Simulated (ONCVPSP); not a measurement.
# An ONCV potential for Sm, from input to tests

Do these settings give a usable potential? It is generated, then checked for transferability, scattering, ghosts and hardness.

Program: ONCVPSP 4.0.1. Reference atom: PBE, scalar-relativistic, spherical and spin-unpolarised. All values are calculated.

### 1 The design

Typed settings, in words:

| Property | Result |
| --- | --- |
| element | samarium (Sm, Z = 62) |
| type | optimised norm-conserving Vanderbilt (ONCV) |
| frozen core | [Kr] 4d10 |
| valence charge | 16 |
| reference configuration | 4f6 5s2 5p6 6s1.5 (charge +0.5) |
| partial waves | 5s+6s: rc 2.65 bohr, ncon 4, nbas 7, qcut 5.8 1/bohr, 2 projectors; 5p: rc 1.65 bohr, ncon 4, nbas 7, qcut 4.7 1/bohr, 2 projectors, debl 0.8 Ha; d scattering state at 0.33 Ha: rc 2.80 bohr, ncon 3, nbas 6, qcut 4.1 1/bohr, 2 projectors, debl 3 Ha; 4f: rc 1.35 bohr, ncon 3, nbas 7, qcut 12 1/bohr, 2 projectors, debl 0.6 Ha |
| local potential | polynomial inside 1.05 bohr (lpopt 5, dvloc0 0 Ha) |
| core correction | Teter function, fcfact 4, rcfact 1.1 |

An earlier all-electron run gives the scale for the radii.

All-electron outer shells of the reference configuration (PBE, scalar-relativistic, ld1.x):

| shell | level (eV) | outermost node (bohr) | outermost maximum (bohr) |
| --- | --- | --- | --- |
| 5s | -46.20 | 0.69 | 1.27 |
| 5p | -26.16 | 0.73 | 1.43 |
| 6s | -5.92 | 1.70 | 3.57 |
| 4f | -5.37 | – | 0.61 |
| 5d | -4.31 | 0.84 | 2.14 |
| 6p | -3.17 | 2.04 | 4.64 |

### 2 The generation run

The input, Sm.dat:

```
# ATOM AND REFERENCE CONFIGURATION
# atsym  z   nc   nv     iexc    psfile
  Sm 62.00    9    4        4      upf
#
#   n    l    f
    1    0    2.00
    2    0    2.00
    2    1    6.00
    3    0    2.00
    3    1    6.00
    3    2   10.00
    4    0    2.00
    4    1    6.00
    4    2   10.00
    4    3    6.00
    5    0    2.00
    5    1    6.00
    6    0    1.50
#
# PSEUDOPOTENTIAL AND OPTIMIZATION
# lmax
    3
#
#   l,   rc,      ep,       ncon, nbas, qcut
    0    2.65    0.00    4    7    5.80
    1    1.65    0.00    4    7    4.70
    2    2.80    0.33    3    6    4.10
    3    1.35    0.00    3    7   12.00
#
# LOCAL POTENTIAL
# lloc, lpopt,  rc(5),   dvloc0
    4    5    1.05    0.00
#
# VANDERBILT-KLEINMAN-BYLANDER PROJECTORs
# l, nproj, debl
    0    2    3.70
    1    2    0.80
    2    2    3.00
    3    2    0.60
#
# MODEL CORE CHARGE
# icmod, fcfact, rcfact
    3    4.00    1.10
#
# LOG DERIVATIVE ANALYSIS
# epsh1, epsh2, depsh
   -3.00    5.00    0.02
#
# OUTPUT GRID
# rlmax, drl
    6.00    0.01
#
# TEST CONFIGURATIONS
# ncnf
    4
# nvcnf
#   n    l    f
    4
    4    3    6.00
    5    0    2.00
    5    1    6.00
    6    0    2.00
#
    4
    4    3    6.00
    5    0    2.00
    5    1    6.00
    6    0    1.00
#
    4
    4    3    6.00
    5    0    2.00
    5    1    6.00
    6    0    0.00
#
    4
    4    3    5.00
    5    0    2.00
    5    1    6.00
    6    0    0.00
#
```

Command:

```bash
$ oncvpsp.x < Sm.dat > Sm.out
```

The output, Sm.out (without the consistency checks and plot data):

```text
ONCVPSP  (Optimized Norm-Conservinng Vanderbilt PSeudopotential)
scalar-relativistic version 4.0.1

#   n    l    f        energy (Ha)
    1    0    2.00    -1.7155746E+03
    2    0    2.00    -2.8042898E+02
    2    1    6.00    -2.5014840E+02
    3    0    2.00    -6.1523467E+01
    3    1    6.00    -5.2059068E+01
    3    2   10.00    -3.9252946E+01
    4    0    2.00    -1.2310115E+01
    4    1    6.00    -9.2006137E+00
    4    2   10.00    -4.8396939E+00
    4    3    6.00    -1.9742841E-01
    5    0    2.00    -1.6978906E+00
    5    1    6.00    -9.6135611E-01
    6    0    1.50    -2.1768126E-01

Reference configufation results
  iterations    35
  all-electron total energy (Ha)   -1.04271256D+04

Begin loop to  construct optimized pseudo wave functions
and semi-local pseudopoentials for all angular momenta

Calculating optimized projector #   1

 for l=   0

    Fraction of norm inside rc  0.984644
    Optimizing pswf for qcut=   5.80 a_B^-1,  ecut=  16.81 Ha
    Residual kinetic energy error=  2.48D-08 Ha

    Energy error per electron        Cutoff
         Ha          eV             Ha
         0.01000     0.27211        5.02
         0.00100     0.02721        8.66
         0.00010     0.00272       10.96
         0.00001     0.00027       12.90

Calculating optimized projector #   2

 for l=   0

    Fraction of norm inside rc  0.125481
    Optimizing pswf for qcut=   5.80 a_B^-1,  ecut=  16.81 Ha
    Residual kinetic energy error=  4.76D-08 Ha

    Energy error per electron        Cutoff
         Ha          eV             Ha
         0.01000     0.27211        2.56
         0.00100     0.02721        8.19
         0.00010     0.00272       10.92
         0.00001     0.00027       13.11

WARNING wellstate: negative energy specified for n= 6 l=  1
WARNING scattering state with energy  0.25000000
WARNING will be used for the first projector

   Wellstate for l =  1  n =  6
     eigenvalue =   0.2500
     asymptotic potential =   0.7500
     half-point radius =  3.8946

Calculating optimized projector #   1

 for l=   1

    Fraction of norm inside rc  0.547380
    Optimizing pswf for qcut=   4.70 a_B^-1,  ecut=  11.05 Ha
    Residual kinetic energy error=  6.78D-03 Ha

    Energy error per electron        Cutoff
         Ha          eV             Ha
         0.01000     0.27211        9.77
         0.00100     0.02721       40.73
         0.00010     0.00272       52.54
         0.00001     0.00027       67.45

Calculating optimized projector #   2

 for l=   1

    Fraction of norm inside rc  0.107006
    Optimizing pswf for qcut=   4.70 a_B^-1,  ecut=  11.05 Ha
    Residual kinetic energy error=  3.11D-03 Ha

    Energy error per electron        Cutoff
         Ha          eV             Ha
         0.01000     0.27211        5.32
         0.00100     0.02721       14.28
         0.00010     0.00272       42.31
         0.00001     0.00027       72.40

WARNING wellstate: moderately localized bound state found for n= 5 l=  2
WARNING scattering state with energy  0.05000000
WARNING will be used for the first projector

   Wellstate for l =  2  n =  6
     eigenvalue =   0.0500
     asymptotic potential =   0.5500
     half-point radius = 12.4500

   Wellstate for l =  2  n =  8
     eigenvalue =   3.0500
     asymptotic potential =   3.5500
     half-point radius =  4.5723

Calculating optimized projector #   1

 for l=   2

    Fraction of norm inside rc  0.138016
    Optimizing pswf for qcut=   4.11 a_B^-1,  ecut=   8.43 Ha
    Residual kinetic energy error=  1.07D-05 Ha

    Energy error per electron        Cutoff
         Ha          eV             Ha
         0.01000     0.27211        3.95
         0.00100     0.02721        5.77
         0.00010     0.00272        7.14
         0.00001     0.00027        9.29

Calculating optimized projector #   2

 for l=   2

    Fraction of norm inside rc  0.199671
    Optimizing pswf for qcut=   4.11 a_B^-1,  ecut=   8.43 Ha
    Residual kinetic energy error=  1.74D-03 Ha

    Energy error per electron        Cutoff
         Ha          eV             Ha
         0.01000     0.27211        7.19
         0.00100     0.02721        9.80
         0.00010     0.00272       22.54
         0.00001     0.00027       33.33

   Wellstate for l =  3  n =  5
     eigenvalue =   0.4026
     asymptotic potential =   0.9026
     half-point radius =  5.6323

Calculating optimized projector #   1

 for l=   3

    Fraction of norm inside rc  0.790377
    Optimizing pswf for qcut=  11.99 a_B^-1,  ecut=  71.83 Ha
    Residual kinetic energy error=  3.74D-05 Ha

    Energy error per electron        Cutoff
         Ha          eV             Ha
         0.01000     0.27211       54.92
         0.00100     0.02721       62.15
         0.00010     0.00272       68.74
         0.00001     0.00027      176.50

Calculating optimized projector #   2

 for l=   3

    Fraction of norm inside rc  0.039979
    Optimizing pswf for qcut=  11.99 a_B^-1,  ecut=  71.83 Ha
    Residual kinetic energy error=  3.55D-06 Ha

    Energy error per electron        Cutoff
         Ha          eV             Ha
         0.01000     0.27211       45.20
         0.00100     0.02721       55.59
         0.00010     0.00272       63.16
         0.00001     0.00027       69.23

Construct Vanderbilt / Kleinmman-Bylander projectors

B matrix Hermiticity error, ll=   0
   1   2    1.1223E-04

  Orthonormal projector coefficients  1.3039E+01  9.3749E-01

B matrix Hermiticity error, ll=   1
   1   2    1.2370E-04

  Orthonormal projector coefficients  1.2085E+01  2.2358E+00

B matrix Hermiticity error, ll=   2
   1   2   -6.8501E-05

  Orthonormal projector coefficients  9.9627E+01  2.3864E+00

B matrix Hermiticity error, ll=   3
   1   2    7.4057E-05

  Orthonormal projector coefficients -1.0886E+01 -4.0928E+00

Model core correction analysis
  based on d2Exc/dn_idn_j

d2excae - all-electron derivatives

   -1.797488D-02   -1.291756D-02   -1.003958D-02   -1.817394D-03
   -1.291728D-02   -2.569158D-02   -2.240530D-02   -1.792674D-03
   -1.003932D-02   -2.240525D-02   -2.280415D-02   -3.190250D-03
   -1.816790D-03   -1.791705D-03   -3.187886D-03   -3.128621D-02

d2excps - pseudofunction derivatives with no core correction

   -4.345990D-02   -2.444496D-02   -1.375675D-02   -2.795968D-03
   -2.444548D-02   -2.591989D-02   -2.163723D-02   -1.981605D-03
   -1.375675D-02   -2.163697D-02   -2.392594D-02   -3.163811D-03
   -2.795458D-03   -1.980353D-03   -3.161444D-03   -3.131133D-02

rms 2nd derivative error    7.694893E-03

rmatch, rhocmatch    0.9559   10.6745

Teter function model core charge with specified parameters

d2excps - pseudofunction derivatives with core correction

   -3.388474D-02   -2.056533D-02   -1.285234D-02   -2.431302D-03
   -2.056542D-02   -2.337252D-02   -2.118493D-02   -1.742575D-03
   -1.285216D-02   -2.118470D-02   -2.386523D-02   -3.113898D-03
   -2.430736D-03   -1.741603D-03   -3.111531D-03   -3.128940D-02

rms 2nd derivative error    4.976088E-03

Pseudoatom total energy  -79.898406

Diagnostic tests using Vanderbilt-Kleinman-Bylander pseudopotentials
  1 or more projectors used as specified by nproj input data

   l    rcore       rmatch      e in        delta e   norm test  slope test

   0   2.6588226   2.7395502  -1.6978906   0.0000008   1.0001392   1.0001278
   0   2.6588226   2.7395502  -0.2176813   0.0000005   1.0000146   1.0000114

   1   1.6574823   1.7078070  -0.9613561  -0.0000075   1.0000862   1.0001073
   1   1.6574823   1.7078070   0.2500000  -0.0000013   1.0002795   1.0002795

   2   2.8058935   2.8910866   0.0500000  -0.0000115   1.0000286   1.0000286
   2   2.8058935   2.8910866   3.0500000  -0.0000244   1.0001400   1.0001400

   3   1.3524386   1.3935015  -0.1974284  -0.0000789   1.0001850   1.0000528
   3   1.3524386   1.3935015   0.4025716  -0.0000116   1.0003593   1.0003593

 Testing for bound ghosts
   n   l    E NL Schr. Eq   E Basis Diag.   E Cutoff

       0                       -5.209511     27.09  WARNING - GHOST(-)
   1   0       -1.697890       -1.697850     27.09
   2   0       -0.217681       -0.209825     27.09

   2   1       -0.961364       -0.960601     80.70

   3   2       -0.158378       -0.156329     23.81

   4   3       -0.197507       -0.193539    161.96

 Testing for highly-localized positive-energy ghosts
       l    <radius>/rc     E Basis Diag.   E Cutoff

       1        0.811587        3.356162     80.70  WARNING - GHOST(+)

       2        0.355673      100.947583     23.81  WARNING - GHOST(+)

Test configuration 0

   n   l     f        eae           eps        diff
   1   0  2.0000-1715.57458187
   2   0  2.0000 -280.42897737
   2   1  6.0000 -250.14839713
   3   0  2.0000  -61.52346690
   3   1  6.0000  -52.05906846
   3   2 10.0000  -39.25294587
   4   0  2.0000  -12.31011525
   4   1  6.0000   -9.20061373
   4   2 10.0000   -4.83969385
   4   3  6.0000   -0.19742841   -0.19750735   -7.89D-05
   5   0  2.0000   -1.69789065   -1.69788985    7.96D-07
   5   1  6.0000   -0.96135611   -0.96136363   -7.52D-06
   6   0  1.5000   -0.21768126   -0.21768081    4.53D-07

    Total energies and differences
      AE_ref= -1.04271256D+04  AE_tst= -1.04271256D+04  dif=  0.00D+00
      PS_ref= -7.98984059D+01  PS_tst= -7.98984059D+01  dif=  4.83D-13
      PSP excitation error= -4.83D-13

Test configuration 1

   n   l     f        eae           eps        diff
   1   0  2.0000-1715.46762353
   2   0  2.0000 -280.32244389
   2   1  6.0000 -250.04180156
   3   0  2.0000  -61.41751863
   3   1  6.0000  -51.95310750
   3   2 10.0000  -39.14693041
   4   0  2.0000  -12.20393379
   4   1  6.0000   -9.09434452
   4   2 10.0000   -4.73328547
   4   3  6.0000   -0.09079766   -0.09065911    1.39D-04
   5   0  2.0000   -1.59012970   -1.59034524   -2.16D-04
   5   1  6.0000   -0.85372802   -0.85382420   -9.62D-05
   6   0  2.0000   -0.13165857   -0.13167730   -1.87D-05

    Total energies and differences
      AE_ref= -1.04271256D+04  AE_tst= -1.04272129D+04  dif= -8.74D-02
      PS_ref= -7.98984059D+01  PS_tst= -7.99854815D+01  dif= -8.71D-02
      PSP excitation error= -2.79D-04

Test configuration 2

   n   l     f        eae           eps        diff
   1   0  2.0000-1715.69265027
   2   0  2.0000 -280.54641740
   2   1  6.0000 -250.26591264
   3   0  2.0000  -61.64014715
   3   1  6.0000  -52.17576397
   3   2 10.0000  -39.36971079
   4   0  2.0000  -12.42706189
   4   1  6.0000   -9.31766422
   4   2 10.0000   -4.95690466
   4   3  6.0000   -0.31476968   -0.31519238   -4.23D-04
   5   0  2.0000   -1.81649468   -1.81628225    2.12D-04
   5   1  6.0000   -1.07952524   -1.07942773    9.75D-05
   6   0  1.0000   -0.30941415   -0.30938845    2.57D-05

    Total energies and differences
      AE_ref= -1.04271256D+04  AE_tst= -1.04269940D+04  dif=  1.32D-01
      PS_ref= -7.98984059D+01  PS_tst= -7.97668583D+01  dif=  1.32D-01
      PSP excitation error=  6.13D-05

Test configuration 3

   n   l     f        eae           eps        diff
   1   0  2.0000-1715.95786761
   2   0  2.0000 -280.80988781
   2   1  6.0000 -250.52957424
   3   0  2.0000  -61.90160557
   3   1  6.0000  -52.43726111
   3   2 10.0000  -39.63139218
   4   0  2.0000  -12.68914966
   4   1  6.0000   -9.58000331
   4   2 10.0000   -5.21961853
   4   3  6.0000   -0.57733945   -0.57885302   -1.51D-03
   5   0  2.0000   -2.08170370   -2.08108737    6.16D-04
   5   1  6.0000   -1.34253373   -1.34215230    3.81D-04

    Total energies and differences
      AE_ref= -1.04271256D+04  AE_tst= -1.04265864D+04  dif=  5.39D-01
      PS_ref= -7.98984059D+01  PS_tst= -7.93592771D+01  dif=  5.39D-01
      PSP excitation error=  3.04D-05

Test configuration 4

   n   l     f        eae           eps        diff
   1   0  2.0000-1716.60161015
   2   0  2.0000 -281.47545209
   2   1  6.0000 -251.19196479
   3   0  2.0000  -62.59633669
   3   1  6.0000  -53.13134774
   3   2 10.0000  -40.32292613
   4   0  2.0000  -13.36614926
   4   1  6.0000  -10.25102134
   4   2 10.0000   -5.88018581
   4   3  5.0000   -1.19144082   -1.18408933    7.35D-03
   5   0  2.0000   -2.61220776   -2.62897362   -1.68D-02
   5   1  6.0000   -1.83739932   -1.83714111    2.58D-04

    Total energies and differences
      AE_ref= -1.04271256D+04  AE_tst= -1.04257102D+04  dif=  1.42D+00
      PS_ref= -7.98984059D+01  PS_tst= -7.84865007D+01  dif=  1.41D+00
      PSP excitation error=  3.44D-03
```

Wall time 4.4 s (1 thread, shared host).

The projector energies used in the p channel were -0.961, 0.250 Ha; the program set a typed value aside. The projector energies used in the d channel were 0.050, 3.050 Ha; the program set a typed value aside.

Partial waves on a coarse radial grid (AE all-electron, PS pseudo):

```csv
r (bohr),5p AE,5p PS,4f AE,4f PS
0.140,0.2185,0.0134,0.1459,0.0096
0.280,0.0424,0.0575,0.5639,0.1245
0.420,-0.4082,0.1359,0.8761,0.4471
0.560,-0.3933,0.2410,0.9971,0.8725
0.700,-0.0902,0.3591,0.9891,1.1494
0.840,0.2634,0.4836,0.9202,1.1485
0.980,0.5531,0.6145,0.8306,0.9679
1.120,0.7487,0.7428,0.7391,0.7784
1.260,0.8570,0.8433,0.6536,0.6560
1.400,0.8962,0.8915,0.5763,0.5762
1.540,0.8859,0.8856,0.5077,0.5076
1.680,0.8432,0.8431,0.4474,0.4473
1.820,0.7811,0.7811,0.3946,0.3946
1.960,0.7094,0.7094,0.3487,0.3486
2.100,0.6348,0.6347,0.3088,0.3087
2.240,0.5615,0.5614,0.2740,0.2740
2.380,0.4922,0.4921,0.2438,0.2437
2.520,0.4284,0.4283,0.2175,0.2174
2.660,0.3707,0.3707,0.1945,0.1944
2.800,0.3194,0.3193,0.1744,0.1743
2.940,0.2741,0.2741,0.1568,0.1567
3.080,0.2345,0.2345,0.1413,0.1412
3.220,0.2001,0.2001,0.1276,0.1275
3.360,0.1704,0.1704,0.1155,0.1154
3.500,0.1448,0.1448,0.1048,0.1047
3.640,0.1229,0.1229,0.0952,0.0952
```

Densities times 4π (e/bohr³); a dash where the program caps the true core:

```csv
r (bohr),pseudo valence,true core,model core
0.140,2.041,–,40.37
0.420,9.39,–,25.58
0.700,19.6,59.89,9.822
0.980,9.72,8.979,2.025
1.260,5.327,1.15,0.1588
1.540,3.192,0.1486,0.0003568
1.820,1.65,0.01984,0.0007403
2.100,0.8024,0.002742,2.215e-07
2.380,0.3939,0.0003894,3.245e-05
2.660,0.2069,5.646e-05,3.295e-07
2.940,0.1207,8.396e-06,2.978e-06
3.220,0.07831,1.298e-06,0
3.500,0.05518,2e-07,0
```

### 3 The configuration tests of the same run

4 tests are set aside: for configurations with 4f electrons this program's all-electron energy can differ from that of ld1.x by tens of meV, so the printed difference can't be read as the potential's error alone.

### 4 Scattering by logarithmic derivatives

Taken from the files of the generation run. The phase is arctan(r·R′/R) of the radial function R, unwrapped, with energies in Ha. A pole is an energy at which the radial function vanishes at the test radius. The pseudo phase is shifted by a multiple of π to meet the all-electron one at the reference energy. Levels narrower than the energy grid can be missing from the poles. The last column is the largest difference on the grid between −0.5 and +0.5 Ha.

```tsv
channel	radius (bohr)	reference (Ha)	poles AE	poles PS	window around the reference with phases within 0.05 rad (Ha)	largest difference near zero (rad)
s	2.69	-0.22	-1.63, 1.85	-1.63, 1.82	below 3.1	0.000
p	1.68	-0.96	1.27	1.27, 3.29	below 3.0	0.000
d	2.84	0.05	0.32, 3.35	0.32, 3.35	below 4.8	0.005
f	1.37	-0.20	0.51	0.51	the whole range	0.000
```

Phases (rad) along the scan:

```csv
E (Ha),d AE,d PS,p AE,p PS
-2.98,1.395,1.395,0.979,0.978
-2.54,1.375,1.376,0.781,0.780
-2.10,1.348,1.349,0.392,0.392
-1.66,1.306,1.307,-0.270,-0.271
-1.22,1.231,1.232,-0.850,-0.851
-0.78,1.035,1.038,-1.157,-1.157
-0.34,-0.183,-0.178,-1.321,-1.321
0.10,-1.422,-1.422,-1.421,-1.421
0.54,-1.673,-1.671,-1.490,-1.490
0.98,-1.923,-1.917,-1.542,-1.542
1.42,-3.051,-3.003,-1.585,-1.585
1.86,-4.324,-4.316,-1.624,-1.625
2.30,-4.547,-4.546,-1.662,-1.666
2.74,-4.638,-4.637,-1.702,-1.718
3.18,-4.694,-4.694,-1.748,-2.311
3.62,-4.741,-4.740,-1.806,-4.882
4.06,-4.792,-4.788,-1.885,-4.963
4.50,-4.869,-4.852,-2.010,-5.061
4.94,-5.064,-4.975,-2.240,-5.218
```

### 5 Plane-wave cutoff and ghosts

From the same output: the cutoffs (Ha) at which the residual kinetic energy of the hardest occupied pseudo-wave falls to 1 and 0.1 mHa per electron are 62 Ha and 69 Ha.

The program's own ghost test: GHOST(-) flagged for s at -141.8 eV; GHOST(+) flagged for p at 91.3 eV, d at 2746.9 eV.

Cutoff (Ha) at which the first wave of each channel reaches a given error (Ha per electron):

```csv
error,s,p,d,f
1.0e-02,5.0,9.8,4.0,54.9
3.2e-03,7.2,18.4,4.9,58.7
1.0e-03,8.7,40.7,5.8,62.1
3.2e-04,10.0,48.0,6.5,65.3
1.0e-04,11.0,52.5,7.1,68.7
3.2e-05,12.0,56.9,7.8,79.5
1.0e-05,12.9,67.4,9.3,176.5
```

### 6 Outcome

| quantity | value |
| --- | --- |
| cutoffs for 1 and 0.1 mHa per electron, occupied waves | 62 Ha and 69 Ha |
| bound ghosts | s at -141.76 eV |
| GHOST(+) flags | p at 91 eV (1 near or above the test basis's cutoff) |
| largest phase difference near zero energy, channels read | 0.005 rad |
| rms error of d²Exc/dn², without and with the model core | 7.69 and 4.98 mHa |
| projector energies reset by the program | p: -0.961, 0.250 Ha; d: 0.050, 3.050 Ha |

It has a bound ghost (s), a state that the atom doesn't have, and that rules the file out. By its cutoff, 62 Ha for the looser tolerance, it is hard. At the looser tolerance the 4f wave is the slowest; 5p needs 41 Ha. Near zero energy the phases of the channels with partial waves agree within 0.005 rad. The program also flags highly localised states, GHOST(+) (p). All of this concerns the isolated atom, not yet a solid.
